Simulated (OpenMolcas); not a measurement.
# C2H6Hg (dimethylmercury): a chain of runs

Wanted: a single-point energy (singlet C2H6Hg, HF/ANO-R0), then the energy (singlet C2H6Hg, CASSCF(2,2)/ANO-R1), then the energy (singlet C2H6Hg, CASPT2(2,2)/ANO-R1), then a single-point energy (doublet C2H6Hg+, CASPT2(1,2)/ANO-R1) of C2H6Hg. 

The calculation is run with OpenMolcas 26.06.

## Step 1: The structure to begin with

C2H6Hg: 9 atoms, total charge 0, spin state singlet. As SMILES, `[CH3][Hg][CH3]`. The shape comes from GFN2-xTB, which is rough for such elements, and wasn't checked as a minimum.

Bond lengths: C1–Hg2 2.349 Å, Hg2–C3 2.349 Å, C1–H4 1.091 Å, C1–H5 1.091 Å, C1–H6 1.091 Å, C3–H7 1.091 Å, C3–H8 1.091 Å, C3–H9 1.090 Å. Some angles: C1–Hg2–C3 179.7°, Hg2–C1–H4 110.4°, Hg2–C1–H5 110.7°, Hg2–C1–H6 110.5°, Hg2–C3–H7 110.4°, Hg2–C3–H8 110.7°, Hg2–C3–H9 110.5°, H4–C1–H5 108.3°, H4–C1–H6 108.3°, H5–C1–H6 108.4°.

## Step 2: A single-point energy at HF/ANO-R0 (sfX2C) (run 1)

Input file struct.xyz:

```xyz
9

C     -1.171520     1.585600    -1.276230
Hg     0.005690     0.001780    -0.002770
C      1.173120    -1.585010     1.276040
H     -2.072250     1.139980    -1.700140
H     -0.554690     1.957820    -2.094910
H     -1.466830     2.432430    -0.655770
H      0.717000    -2.569730     1.168000
H      2.213040    -1.650380     0.954010
H      1.156440    -1.312490     2.331780
```

Input file step1.input:

```
&GATEWAY
 Coord=struct.xyz
 Basis=ANO-R0
 Group=NoSym

&SEWARD

&SCF
 PrOrbitals=1 1
```

Started as:

```
$ export MOLCAS_MEM=1860
$ pymolcas step1.input > step1.log
```

Log:

```text
--- Start Module: gateway ---
[...]
--- Stop Module: gateway /rc=_RC_ALL_IS_WELL_ ---
--- Start Module: seward ---
[...]
      Basis functions           56
--- Stop Module: seward /rc=_RC_ALL_IS_WELL_ ---
[...]
--- Start Module: scf ---
[...]
       Convergence after  10 Iterations
[...]
::    Total SCF energy                             -19698.7569265503
[...]
      Total spin, S                                     0.0000000000
[...]
      Total electronic charge=   98.000000
      Total            charge=   -0.000000
[...]
      Dipole Moment (debye):
      Origin of the operator (angstrom)=    0.0050    0.0016   -0.0024
                   X=  1.4219E-02               Y=  4.0020E-03               Z= -8.5272E-03           Total=  1.7056E-02
      Quadrupole Moment (debye*angstrom):
[...]
--- Stop Module: scf /rc=_RC_ALL_IS_WELL_ ---
[...]
```

Run time: 10 s. Hardware: 1 thread of Arm Neoverse V1, shared host; peak memory 0.41 GiB.

## Step 3: The energy at CASSCF(2,2)/ANO-R1 (sfX2C, RICD fitting) (run 2)

struct.xyz is that of step 2.

Input file step2.inp:

```
&GATEWAY
  Coord=struct.xyz
  Basis=ANO-R0
  Group=NoSym

&SEWARD

&RASSCF
  FileOrb=$CurrDir/step1.ScfOrb
  Spin=1
  Nactel=2 0 0
  Inactive=48
  Ras2=2
  OrbListing=Nothing
>>> COPY $Project.RunFile RUNFIL1
>>> COPY $Project.RasOrb INPORB

&GATEWAY
  Coord=struct.xyz
  Basis=ANO-R1
  Group=NoSym
  RICD

&SEWARD
>>> COPY $Project.RunFile RUNFIL2

&EXPBAS

&RASSCF
  FileOrb=$Project.ExpOrb
  Spin=1
  Nactel=2 0 0
  Inactive=48
  Ras2=2
  OrbListing=Nothing
```

Started as:

```
$ export MOLCAS_MEM=1860
$ pymolcas step2.inp > step2.log
```

Log:

```text
--- Start Module: gateway ---
[...]
--- Stop Module: gateway /rc=_RC_ALL_IS_WELL_ ---
[...]
      Basis functions           56
[...]
      Number of active orbitals                  2
[...]
      Spin quantum number                      0.0
[...]
      Active orbitals                            2
[...]
      Number of CSFs                             3
[...]
      Number of root(s) required                 1
[...]
      Convergence after  9 iterations
[...]
      printout of CI-coefficients larger than  0.05 for root  1
      energy=  -19698.796081
      conf/sym  11     Coeff  Weight
             1  20   0.96054 0.92263
             3  02  -0.27816 0.07737
      Natural orbitals and occupation numbers for root  1
      sym 1:   1.845259   0.154741
      ************************************************************************************************************************
      *                                                    Final results                                                     *
[...]
::    RASSCF root number  1 Total energy: -19698.79608114
[...]
      Basis functions          114
[...]
--- Start Module: expbas ---
[...]
--- Stop Module: expbas /rc=_RC_ALL_IS_WELL_ ---
--- Start Module: rasscf ---
[...]
      Convergence after 13 iterations
[...]
      Natural orbitals and occupation numbers for root  1
      sym 1:   1.941048   0.058952
      ************************************************************************************************************************
      *                                                    Final results                                                     *
[...]
::    RASSCF root number  1 Total energy: -19699.36914104
[...]
      Total electronic charge=   98.000000
      Total            charge=   -0.000000
[...]
      Dipole Moment (debye):
      Origin of the operator (angstrom)=    0.0050    0.0016   -0.0024
                   X=  1.8910E-03               Y= -1.3926E-03               Z= -1.1615E-03           Total=  2.6200E-03
      Quadrupole Moment (debye*angstrom):
[...]
--- Stop Module: rasscf /rc=_RC_ALL_IS_WELL_ ---
[...]
```

Run time: 43 s. Hardware: 1 thread of Arm Neoverse V1, shared host; peak memory 0.47 GiB.

Run 3 isn't shown in full; the table further down has it.

## Step 4: The doublet cation: a single-point energy at CASPT2(1,2)/ANO-R1 (sfX2C, RICD fitting, ipea shift 0.25 Eh, pt2 variant SS) (run 4)

Input file step4.input:

```
>>> EXPORT MOLCAS_PRINT=2

&GATEWAY
  COORD
  9
  angstrom
  C       -1.171520       1.585600      -1.276230
  Hg       0.005690       0.001780      -0.002770
  C        1.173120      -1.585010       1.276040
  H       -2.072250       1.139980      -1.700140
  H       -0.554690       1.957820      -2.094910
  H       -1.466830       2.432430      -0.655770
  H        0.717000      -2.569730       1.168000
  H        2.213040      -1.650380       0.954010
  H        1.156440      -1.312490       2.331780
  BASIS=ANO-R1
  GROUP=NoSym
  RICD

&SEWARD

&RASSCF
  FILEORB=$CurrDir/step2.RasOrb
  SPIN=2
  NACTEL=1 0 0
  INACTIVE=48
  RAS2=2
  ORBLISTING=Nothing

&CASPT2
  IMAGINARY=0.2
```

Started as:

```
$ export MOLCAS_MEM=1860
$ pymolcas step4.input > step4.log
```

Log, cut to the lines that bear on the results:

```text
--- Start Module: gateway ---
[...]
--- Stop Module: gateway /rc=_RC_ALL_IS_WELL_ ---
[...]
      Basis functions          114
[...]
--- Start Module: rasscf ---
[...]
      Number of active orbitals                  2
[...]
      Spin quantum number                      0.5
[...]
      Active orbitals                            2
[...]
      Number of CSFs                             2
[...]
      Number of root(s) required                 1
[...]
 ###    WARNING: Problems in orbital optimization.                           ###
 ###############################################################################
  Warning: In symmetry  1, orbital p=  50 has diagonal density matrix element D(p,p) close to zero. D(p,p)=  6.874169E-08
[...]
 ###    WARNING: Problems in orbital optimization.                           ###
 ###############################################################################
  Warning: In symmetry  1, orbital p=  50 has diagonal density matrix element D(p,p) close to zero. D(p,p)=  9.232038E-08
[...]
      Convergence after 29 iterations
[...]
      printout of CI-coefficients larger than  0.05 for root  1
      energy=  -19699.065267
      conf/sym  11     Coeff  Weight
             1  u0   1.00000 1.00000
      Natural orbitals and occupation numbers for root  1
      sym 1:   1.000000   0.000000
      ************************************************************************************************************************
      *                                                    Final results                                                     *
[...]
::    RASSCF root number  1 Total energy: -19699.06526746
[...]
      Total electronic charge=   97.000000
      Total            charge=    1.000000
[...]
      Dipole Moment (debye):
      Origin of the operator (angstrom)=    0.0050    0.0016   -0.0024
                   X=  8.4700E-01               Y= -1.1676E+00               Z=  9.4137E-01           Total=  1.7225E+00
      Center of Charge (angstrom)
[...]
--- Stop Module: rasscf /rc=_RC_ALL_IS_WELL_ ---
[...]
--- Start Module: caspt2 ---
[...]
      E2 (Variational):          -0.6094132906
      Total energy:          -19699.6746807470
[...]
      Reference weight:           0.83283
[...]
::    CASPT2 Root  1     Total energy: -19699.67468075
[...]
--- Stop Module: caspt2 /rc=_RC_ALL_IS_WELL_ ---
[...]
```

It took 44 s on 1 thread of Arm Neoverse V1, shared host; peak memory 0.47 GiB.

## Step 5: The series

| run | level | integral approximation | active rule | partner | energy (Eh) | dipole moment (D) of the reference | wall time |
| --- | --- | --- | --- | --- | --- | --- | --- |
| 1 | HF/ANO-R0 (sfX2C) | none | – | base | -19698.756927 | 0.02 | 10 s |
| 2 | CASSCF(2,2)/ANO-R1 (sfX2C, RICD fitting) | RICD | frontier window | base | -19699.369141 | 0.00 | 43 s |
| 3 | CASPT2(2,2)/ANO-R1 (sfX2C, RICD fitting, ipea shift 0.25 Eh, pt2 variant SS) | RICD | frontier window | base | -19699.998312 | 0.00 | 30 s |
| 4 | CASPT2(1,2)/ANO-R1 (sfX2C, RICD fitting, ipea shift 0.25 Eh, pt2 variant SS) | RICD | frontier window | cation | – | – | 44 s |

## Step 6: Summary of results

```
                                                 quantity            value
                  run 3, CASPT2(2,2)/ANO-R1: total energy  -19699.99831 Eh
run 3, CASPT2(2,2)/ANO-R1: dipole moment (CASSCF density)           0.00 D
```

**Reading.** In run 1 the basis is minimal, so the values are rough. All runs together took 2.1 min, the longest 44 s. 1 of the 4 runs ended normally but are set aside, since settings or state are in doubt.
